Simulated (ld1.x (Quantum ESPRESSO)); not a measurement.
**Pseudopotential generation for Os: TM, PBEsol**

Do these settings give a usable potential? It is generated, then checked for transferability, scattering, ghosts and hardness.

Program: ld1.x (Quantum ESPRESSO) 7.5. Reference atom: PBEsol, scalar-relativistic, spherical and spin-unpolarised. All values are calculated.

### 1 Starting point

The settings as typed:

| Item | Value |
| --- | --- |
| element | osmium (Os, Z = 76) |
| type | norm-conserving Troullier–Martins (Kleinman–Bylander form) |
| frozen core | [Xe] 4f14 |
| valence charge | 8 |
| reference configuration | 5d5 6s0 6p0 (charge +3) |
| partial waves | 6s (bound, empty): rc 2.20 bohr; 6p (bound, empty): rc 2.45 bohr; 5d (bound): rc 1.35 bohr |
| local potential | all-electron potential smoothed inside 1.35 bohr (lloc = -2) |
| core correction | not asked for |

An earlier all-electron run gives the scale for the radii.

All-electron outer shells of the reference configuration (PBEsol, scalar-relativistic, ld1.x):

```json
{"shell": "5p", "level (eV)": "-81.31", "outermost node (bohr)": "0.55", "outermost maximum (bohr)": "1.03"}
{"shell": "5d", "level (eV)": "-35.02", "outermost node (bohr)": "0.60", "outermost maximum (bohr)": "1.33"}
{"shell": "6s", "level (eV)": "-30.38", "outermost node (bohr)": "1.19", "outermost maximum (bohr)": "2.21"}
{"shell": "6p", "level (eV)": "-21.92", "outermost node (bohr)": "1.39", "outermost maximum (bohr)": "2.70"}
{"shell": "5f", "level (eV)": "-9.89", "outermost node (bohr)": "0.78", "outermost maximum (bohr)": "3.65"}
```

### 2 Generating the potential

Os.in reads:

```
 &input
   title='Os', zed=76., rel=1, dft='PBESOL', iswitch=3,
   config='[Xe] 4f14 5d5 6s0 6p0',
   nld=3, rlderiv=2.65, eminld=-5.0, emaxld=5.0, deld=0.02
 /
 &inputp
   pseudotype=2, tm=.true., lloc=-2, rcloc=1.35,
   nlcc=.false.,
   file_pseudopw='Os.UPF', file_wfcaegen='ae.wfc', file_wfcncgen='nc.wfc', file_beta='beta', file_chi='chi'
 /
3
6S  1  0   0.00   0.00  2.20  2.20  0.0
6P  2  1   0.00   0.00  2.45  2.45  0.0
5D  3  2   5.00   0.00  1.35  1.35  0.0
 &test
   configts(1)='5d5 6s0 6p0'
 /
```

Launch:

```sh
$ ld1.x < Os.in > Os.out
```

The output, Os.out (without the banner and most projector matrices):

```text
     Program LD1 v.7.5
     --------------------------- All-electron run ----------------------------

     Os
     scalar relativistic calculation

     atomic number is 76.00
     dft =PBESOL   lsd =0 sic =0 latt =0  beta=0.20 tr2=1.0E-14
     Exchange-correlation= PBESOL
                           (   1   4  10   8   0   0   0)
     mesh =1275 r(mesh) =  98.91557 a.u. xmin = -7.00 dx = 0.01250
     1 Ry =  13.60569312 eV, c = 137.03599908

     n l     nl                  e(Ry)          e(Ha)          e(eV)
     1 0     1S 1( 2.00)     -5430.4604     -2715.2302    -73885.1780
     2 0     2S 1( 2.00)      -947.6634      -473.8317    -12893.6170
     2 1     2P 1( 6.00)      -825.4880      -412.7440    -11231.3361
     3 0     3S 1( 2.00)      -222.2632      -111.1316     -3024.0454
     3 1     3P 1( 6.00)      -186.3979       -93.1989     -2536.0724
     4 0     4S 1( 2.00)       -48.6731       -24.3366      -662.2317
     4 1     4P 1( 6.00)       -36.9101       -18.4551      -502.1877
     3 2     3D 1(10.00)      -146.3393       -73.1697     -1991.0479
     5 0     5S 1( 2.00)        -8.9874        -4.4937      -122.2799
     5 1     5P 1( 6.00)        -5.9762        -2.9881       -81.3107
     4 2     4D 1(10.00)       -22.3146       -11.1573      -303.6057
     4 3     4F 1(14.00)        -6.0929        -3.0465       -82.8982
     5 2     5D 1( 5.00)        -2.5736        -1.2868       -35.0158
     6 0     6S 1( 0.00)        -2.2332        -1.1166       -30.3847
     6 1     6P 1( 0.00)        -1.6108        -0.8054       -21.9166

     final scf error:  7.0E-15 reached in  36 iterations

     Etot =  -34493.746456 Ry,  -17246.873228 Ha, -469311.328938 eV

     Ekin =   38238.459442 Ry,   19119.229721 Ha,  520260.744661 eV
     Encl =  -85342.656660 Ry,  -42671.328330 Ha,-1161145.996812 eV
     Eh   =   13275.112266 Ry,    6637.556133 Ha,  180617.103663 eV
     Exc  =    -664.661504 Ry,    -332.330752 Ha,   -9043.180450 eV

     normalization and overlap integrals

     s(1S/1S) =  1.000000  <r> =   0.0177  <r2> =    0.0004  r(max) =   0.0110
     s(2S/2S) =  1.000000  <r> =   0.0749  <r2> =    0.0066  r(max) =   0.0636
     s(2P/2P) =  1.000000  <r> =   0.0673  <r2> =    0.0055  r(max) =   0.0520
     s(3S/3S) =  1.000000  <r> =   0.1939  <r2> =    0.0430  r(max) =   0.1794
     s(3P/3P) =  1.000000  <r> =   0.1946  <r2> =    0.0439  r(max) =   0.1772
     s(4S/4S) =  1.000000  <r> =   0.4319  <r2> =    0.2106  r(max) =   0.4042
     s(4P/4P) =  1.000000  <r> =   0.4595  <r2> =    0.2401  r(max) =   0.4250
     s(3D/3D) =  1.000000  <r> =   0.1762  <r2> =    0.0364  r(max) =   0.1450
     s(5S/5S) =  1.000000  <r> =   1.0032  <r2> =    1.1291  r(max) =   0.9110
     s(5P/5P) =  1.000000  <r> =   1.1594  <r2> =    1.5185  r(max) =   1.0323
     s(4D/4D) =  1.000000  <r> =   0.4891  <r2> =    0.2769  r(max) =   0.4357
     s(4F/4F) =  1.000000  <r> =   0.5560  <r2> =    0.3810  r(max) =   0.4042
     s(5D/5D) =  1.000000  <r> =   1.6058  <r2> =    2.9812  r(max) =   1.3255
     s(6S/6S) =  1.000000  <r> =   2.4495  <r2> =    6.6954  r(max) =   2.2128
     s(6P/6P) =  1.000000  <r> =   2.9799  <r2> =    9.9183  r(max) =   2.7027

     ------------------------ End of All-electron run ------------------------

     --------------------- Generating NC pseudopotential ---------------------

      Generating local potential from pseudized AE potential:
      Matching radius rcloc =   1.3500
      Enforcing V''(0)=0 (lloc=-2)

      Local pseudo, rcloc= 1.342 Estimated cut-off energy=    17.56 Ry

      Wfc   6S  rcut= 2.213  Using Troullier-Martins method

      Wfc   6P  rcut= 2.446  Using Troullier-Martins method

      Wfc   5D  rcut= 1.342  Using Troullier-Martins method

     ------------------- End of pseudopotential generation -------------------

     [... the all-electron block is printed once more ...]


     Computing logarithmic derivative in   2.65259
     Computing logarithmic derivative in   2.65259
     Computing the partial wave expansion
     R is outside the sphere for l=    0 j= 0.00
     R is outside the sphere for l=    1 j= 0.00
     R is outside the sphere for l=    2 j= 0.00

     ---------------------- Testing the pseudopotential ----------------------

     Os
     scalar relativistic calculation

     atomic number is 76.00   valence charge is  8.00
     dft =PBESOL   lsd =0 sic =0 latt =0  beta=0.20 tr2=1.0E-14
     mesh =1275 r(mesh) =  98.91557 xmin = -7.00 dx = 0.01250

     n l     nl             e AE (Ry)        e PS (Ry)    De AE-PS (Ry)
     3 2     5D   1( 5.00)       -2.57362       -2.57359       -0.00002
     1 0     6S   1( 0.00)       -2.23323       -2.23324        0.00000
     2 1     6P   1( 0.00)       -1.61084       -1.61084       -0.00000

     eps = 7.1E-15  iter =  4

     Etot =  -34493.746456 Ry,  -17246.873228 Ha, -469311.328938 eV
     Etotps =   -25.712311 Ry,     -12.856156 Ha,    -349.833813 eV

     Ekin =      22.909999 Ry,      11.455000 Ha,     311.706420 eV
     Encl =     -59.790866 Ry,     -29.895433 Ha,    -813.496181 eV
     Ehrt =      14.011849 Ry,       7.005924 Ha,     190.640912 eV
     Ecxc =      -3.903998 Ry,      -1.951999 Ha,     -53.116601 eV
     Epseu=       1.060706 Ry,       0.530353 Ha,      14.431637 eV

     ---------------------- End of pseudopotential test ----------------------
```

Wall time 2.7 s (1 thread of Neoverse-V2, shared host). (Generation and the later configuration tests together.)

Partial waves on a coarse radial grid (AE all-electron, PS pseudo):

```
r (bohr)    5d AE   5d PS    6s AE   6s PS
   0.123   0.2643  0.0035  -0.1556  0.0157
   0.245  -0.1703  0.0264   0.0976  0.0322
   0.368  -0.4081  0.0837   0.2413  0.0507
   0.490  -0.2641  0.1798   0.0104  0.0719
   0.613   0.0319  0.3110  -0.2534  0.0974
   0.735   0.3236  0.4599  -0.3869  0.1279
   0.858   0.5573  0.6075  -0.3818  0.1652
   0.980   0.7180  0.7309  -0.2787  0.2101
   1.103   0.8160  0.8177  -0.1212  0.2640
   1.225   0.8625  0.8626   0.0532  0.3263
   1.348   0.8716  0.8716   0.2240  0.3968
   1.470   0.8541  0.8541   0.3750  0.4718
   1.593   0.8184  0.8184   0.5022  0.5482
   1.715   0.7715  0.7715   0.6013  0.6190
   1.838   0.7176  0.7176   0.6747  0.6796
   1.960   0.6610  0.6610   0.7233  0.7241
   2.083   0.6033  0.6033   0.7510  0.7510
   2.205   0.5470  0.5470   0.7605  0.7605
   2.328   0.4926  0.4926   0.7552  0.7552
   2.450   0.4417  0.4417   0.7382  0.7382
   2.573   0.3938  0.3938   0.7121  0.7121
   2.695   0.3501  0.3501   0.6797  0.6797
   2.818   0.3099  0.3099   0.6425  0.6425
   2.940   0.2736  0.2736   0.6027  0.6027
   3.063   0.2407  0.2407   0.5612  0.5612
   3.185   0.2115  0.2115   0.5197  0.5197
```

### 3 Configuration tests

Os.test.in reads:

```
 &input
   title='Os', zed=76., rel=1, dft='PBESOL', iswitch=2,
   config='[Xe] 4f14 5d5 6s0 6p0'
 /
 &test
   file_pseudo='Os.UPF', nconf=8,
   configts(1)='5d5 6s0 6p0',
   configts(2)='5d6 6s2 6p0',
   configts(3)='5d6 6s1 6p0',
   configts(4)='5d6 6s0 6p0',
   configts(5)='5d6.5 6s1.5 6p0',
   configts(6)='5d6 6s0 6p2',
   configts(7)='5d5 6s2 6p0',
   configts(8)='5d5 6s2 6p1'
 /
```

Launch:

```sh
$ ld1.x < Os.test.in > Os.test.out
```

Os.test.out, the pseudopotential blocks, each with the warnings that came before it:

```text
     ---------------------- Testing the pseudopotential ----------------------

     Os
     scalar relativistic calculation

     atomic number is 76.00   valence charge is  8.00
     dft =PBESOL   lsd =0 sic =0 latt =0  beta=0.20 tr2=1.0E-14
     mesh =1275 r(mesh) =  98.91557 xmin = -7.00 dx = 0.01250

     n l     nl             e AE (Ry)        e PS (Ry)    De AE-PS (Ry)
     3 2     5D   1( 5.00)       -2.57362       -2.57359       -0.00002
     1 0     6S   1( 0.00)       -2.23323       -2.23324        0.00000
     2 1     6P   1( 0.00)       -1.61084       -1.61084       -0.00000

     eps = 2.7E-15  iter =  4

     Etot =  -34493.746456 Ry,  -17246.873228 Ha, -469311.328938 eV
     Etotps =   -25.712310 Ry,     -12.856155 Ha,    -349.833797 eV

     Ekin =      22.910001 Ry,      11.455000 Ha,     311.706439 eV
     Encl =     -59.790867 Ry,     -29.895433 Ha,    -813.496183 eV
     Ehrt =      14.011849 Ry,       7.005924 Ha,     190.640912 eV
     Ecxc =      -3.903998 Ry,      -1.951999 Ha,     -53.116601 eV
     Epseu=       1.060706 Ry,       0.530353 Ha,      14.431637 eV

     ---------------------- End of pseudopotential test ----------------------

     Warning: convergence not achieved
     ---------------------- Testing the pseudopotential ----------------------

     Os
     [...]
     n l     nl             e AE (Ry)        e PS (Ry)    De AE-PS (Ry)
     3 2     5D   1( 6.00)       -0.46198       -0.46360        0.00162
     1 0     6S   1( 2.00)       -0.45476       -0.46136        0.00661  !
     2 1     6P   1( 0.00)       -0.09062       -0.08888       -0.00173

     eps = 6.5E-12  iter =201

     Etot =  -34497.821361 Ry,  -17248.910680 Ha, -469366.770844 eV
     Etotps =   -29.802591 Ry,     -14.901296 Ha,    -405.484908 eV
     dEtot_ae =      -4.074905 Ry
     dEtot_ps =      -4.090281 Ry,   Delta E=       0.015376 Ry

     [...]
     ---------------------- End of pseudopotential test ----------------------

     Warning: convergence not achieved
     ---------------------- Testing the pseudopotential ----------------------

     Os
     [...]
     n l     nl             e AE (Ry)        e PS (Ry)    De AE-PS (Ry)
     3 2     5D   1( 6.00)       -1.04243       -1.04373        0.00131
     1 0     6S   1( 1.00)       -0.96931       -0.97763        0.00832  !
     2 1     6P   1( 0.00)       -0.51879       -0.52096        0.00218

     eps = 2.6E-11  iter =201

     Etot =  -34497.114030 Ry,  -17248.557015 Ha, -469357.147125 eV
     Etotps =   -29.087380 Ry,     -14.543690 Ha,    -395.753964 eV
     dEtot_ae =      -3.367575 Ry
     dEtot_ps =      -3.375070 Ry,   Delta E=       0.007495 Ry

     [...]
     ---------------------- End of pseudopotential test ----------------------

     ---------------------- Testing the pseudopotential ----------------------

     Os
     [...]
     n l     nl             e AE (Ry)        e PS (Ry)    De AE-PS (Ry)
     3 2     5D   1( 6.00)       -1.68717       -1.68537       -0.00181
     1 0     6S   1( 0.00)       -1.52758       -1.53400        0.00643  !
     2 1     6P   1( 0.00)       -1.00186       -1.00601        0.00415

     eps = 6.0E-15  iter =  7

     Etot =  -34495.868979 Ry,  -17247.934490 Ha, -469340.207344 eV
     Etotps =   -27.834030 Ry,     -13.917015 Ha,    -378.701268 eV
     dEtot_ae =      -2.122524 Ry
     dEtot_ps =      -2.121720 Ry,   Delta E=      -0.000804 Ry

     [...]
     ---------------------- End of pseudopotential test ----------------------

     Warning: convergence not achieved
     ---------------------- Testing the pseudopotential ----------------------

     Os
     [...]
     n l     nl             e AE (Ry)        e PS (Ry)    De AE-PS (Ry)
     3 2     5D   1( 6.50)       -0.40277       -0.40349        0.00073
     1 0     6S   1( 1.50)       -0.42757       -0.43521        0.00764  !
     2 1     6P   1( 0.00)       -0.07941       -0.07661       -0.00280

     eps = 4.0E-11  iter =201

     Etot =  -34497.816992 Ry,  -17248.908496 Ha, -469366.711412 eV
     Etotps =   -29.795082 Ry,     -14.897541 Ha,    -405.382738 eV
     dEtot_ae =      -4.070537 Ry
     dEtot_ps =      -4.082772 Ry,   Delta E=       0.012235 Ry

     [...]
     ---------------------- End of pseudopotential test ----------------------

     ---------------------- Testing the pseudopotential ----------------------

     Os
     [...]
     n l     nl             e AE (Ry)        e PS (Ry)    De AE-PS (Ry)
     3 2     5D   1( 6.00)       -0.68864       -0.67971       -0.00893  !
     1 0     6S   1( 0.00)       -0.61704       -0.61999        0.00296
     2 1     6P   1( 2.00)       -0.20746       -0.20623       -0.00123

     eps = 8.3E-15  iter = 20

     Etot =  -34497.045831 Ry,  -17248.522915 Ha, -469356.219225 eV
     Etotps =   -29.014057 Ry,     -14.507028 Ha,    -394.756352 eV
     dEtot_ae =      -3.299375 Ry
     dEtot_ps =      -3.301747 Ry,   Delta E=       0.002372 Ry

     [...]
     ---------------------- End of pseudopotential test ----------------------

     Warning: convergence not achieved
     ---------------------- Testing the pseudopotential ----------------------

     Os
     [...]
     n l     nl             e AE (Ry)        e PS (Ry)    De AE-PS (Ry)
     3 2     5D   1( 5.00)       -1.19364       -1.19949        0.00585  !
     1 0     6S   1( 2.00)       -1.04623       -1.05281        0.00658  !
     2 1     6P   1( 0.00)       -0.56570       -0.56857        0.00287

     eps = 1.6E-09  iter =201

     Etot =  -34497.004233 Ry,  -17248.502116 Ha, -469355.653255 eV
     Etotps =   -28.981886 Ry,     -14.490943 Ha,    -394.318650 eV
     dEtot_ae =      -3.257777 Ry
     dEtot_ps =      -3.269576 Ry,   Delta E=       0.011799 Ry

     [...]
     ---------------------- End of pseudopotential test ----------------------

     Warning: convergence not achieved
     ---------------------- Testing the pseudopotential ----------------------

     Os
     [...]
     n l     nl             e AE (Ry)        e PS (Ry)    De AE-PS (Ry)
     3 2     5D   1( 5.00)       -0.71084       -0.71350        0.00266
     1 0     6S   1( 2.00)       -0.59797       -0.60192        0.00396
     2 1     6P   1( 1.00)       -0.17662       -0.17664        0.00002

     eps = 2.0E-11  iter =201

     Etot =  -34497.369314 Ry,  -17248.684657 Ha, -469360.620441 eV
     Etotps =   -29.348448 Ry,     -14.674224 Ha,    -399.305979 eV
     dEtot_ae =      -3.622859 Ry
     dEtot_ps =      -3.636138 Ry,   Delta E=       0.013280 Ry

     [...]
     ---------------------- End of pseudopotential test ----------------------
```

The tests as a table, with energies relative to 5d5 6s0 6p0. A star marks tests that logged a warning.

| valence configuration | charge | ΔE all-electron (eV) | error AE − PS (meV) |
| --- | --- | --- | --- |
| 5d6 6s2 6p0 * | 0 | -55.442 | +209 |
| 5d6 6s1 6p0 * | +1 | -45.818 | +102 |
| 5d6 6s0 6p0 | +2 | -28.878 | -11 |
| 5d6.5 6s1.5 6p0 * | 0 | -55.382 | +166 |
| 5d6 6s0 6p2 | 0 | -44.890 | +32 |
| 5d5 6s2 6p0 * | +1 | -44.324 | +161 |
| 5d5 6s2 6p1 * | 0 | -49.292 | +181 |

### 4 Logarithmic derivatives

Taken from the files of the generation run. The phase is arctan(r·u′/u) with u = r·R, unwrapped, with energies in Ry. A pole is an energy at which the radial function vanishes at the test radius. The pseudo phase is shifted by a multiple of π to meet the all-electron one at the reference energy. Levels narrower than the energy grid can be missing from the poles. The last column is the largest difference on the grid between −1 and +1 Ry.

| channel | radius (bohr) | reference (Ry) | poles AE | poles PS | window around the reference with phases within 0.05 rad (Ry) | largest difference near zero (rad) |
| --- | --- | --- | --- | --- | --- | --- |
| s | 2.65 | -2.23 | -0.41 | -0.52, 4.45 | below 0.8 | 0.065 |
| p | 2.65 | -1.61 | 1.27 | -3.04, 1.17 | -2.7 to 2.7 | 0.007 |
| d | 2.65 | -2.57 | -2.23, 4.11 | -2.23, 4.00 | the whole range | 0.044 |

Phases (rad) along the scan:

| E (Ry) | s AE | s PS | d AE | d PS |
| --- | --- | --- | --- | --- |
| -5.00 | 1.305 | 1.303 | 1.346 | 1.346 |
| -4.48 | 1.261 | 1.259 | 1.318 | 1.318 |
| -3.96 | 1.190 | 1.187 | 1.272 | 1.272 |
| -3.44 | 1.051 | 1.047 | 1.169 | 1.169 |
| -2.92 | 0.675 | 0.670 | 0.602 | 0.602 |
| -2.40 | -0.453 | -0.454 | -1.457 | -1.457 |
| -1.88 | -1.185 | -1.187 | -1.689 | -1.690 |
| -1.36 | -1.412 | -1.417 | -1.792 | -1.793 |
| -0.84 | -1.516 | -1.525 | -1.895 | -1.896 |
| -0.32 | -1.581 | -1.595 | -2.056 | -2.061 |
| 0.20 | -1.629 | -1.654 | -2.428 | -2.445 |
| 0.72 | -1.673 | -1.719 | -3.389 | -3.433 |
| 1.24 | -1.720 | -1.816 | -4.148 | -4.170 |
| 1.76 | -1.776 | -2.053 | -4.418 | -4.429 |
| 2.28 | -1.860 | -3.290 | -4.540 | -4.548 |
| 2.80 | -2.010 | -4.356 | -4.611 | -4.618 |
| 3.32 | -2.375 | -4.564 | -4.659 | -4.665 |
| 3.84 | -3.358 | -4.651 | -4.696 | -4.702 |
| 4.36 | -4.120 | -4.705 | -4.727 | -4.734 |
| 4.88 | -4.382 | -4.747 | -4.755 | -4.764 |

### 5 Plane-wave convergence, by spherical Bessel functions

This step uses the generator's waves and projectors in a separate script. Basis: spherical Bessel functions vanishing at 20 bohr, q² up to the cutoff; potential fixed at the reference.

All-electron valence levels (Ry): 6s -2.2332, 6p -1.6108, 5d -2.5736. The lowest levels of each channel (Ry) by cutoff; the last column sums, over occupied levels, occupation times the distance from the level at 400 Ry. A positive value at high cutoff is not a bound level.

```csv
cutoff (Ry),s #1,s #2,p #1,p #2,d #1,f #1,Σ f·Δε (mRy)
8,-4.0607,-2.2199,-1.6091,-0.7560,-1.9390,-0.7111,3172.8
15,-6.6224,-2.2283,-2.0930,-1.6068,-2.3552,-0.7342,1092.2
25,-7.4067,-2.2328,-2.9653,-1.6103,-2.5490,-0.7436,123.1
35,-7.4525,-2.2331,-3.0536,-1.6107,-2.5723,-0.7458,6.5
45,-7.4528,-2.2332,-3.0616,-1.6108,-2.5729,-0.7462,3.3
60,-7.4535,-2.2332,-3.0621,-1.6108,-2.5734,-0.7462,1.1
70,-7.4538,-2.2332,-3.0626,-1.6108,-2.5736,-0.7462,0.2
90,-7.4540,-2.2332,-3.0630,-1.6108,-2.5736,-0.7462,0.1
400,-7.4540,-2.2332,-3.0630,-1.6108,-2.5736,-0.7462,0.0
```

The sum stays within 10 mRy from 35 Ry and within 1 mRy from 70 Ry. The sum leaves out empty levels, which can need more. Ghost test: ghost states, bound below the all-electron valence or empty levels of the same l: s at -101.4 eV, p at -41.7 eV.

### 6 Summary of results

| quantity | value |
| --- | --- |
| cutoffs for 10 and 1 mRy, occupied levels | 35 Ry and 70 Ry |
| bound ghosts | s at -101.42 eV, p at -41.67 eV |
| largest test error (AE − PS) | +209 meV, for 5d6 6s2 6p0 (one of 5 tests with a warning) |
| largest phase difference near zero energy, channels read | 0.065 rad |

It has a bound ghost (s, p), a state that the atom doesn't have, and that rules the file out. The worst unpolarised test, 5d6 6s2 6p0, is off by 209 meV on 55.4 eV; by total energies transferability rates as poor. The potential is soft on the atom at that tolerance: the looser tolerance needs 35 Ry. Of the channels read, s scatters worst near zero energy, by up to 0.06 rad. The pseudo curves have a pole with no partner nearby in the atom's: p at -3.04 Ry. All of this concerns the isolated atom, not yet a solid.
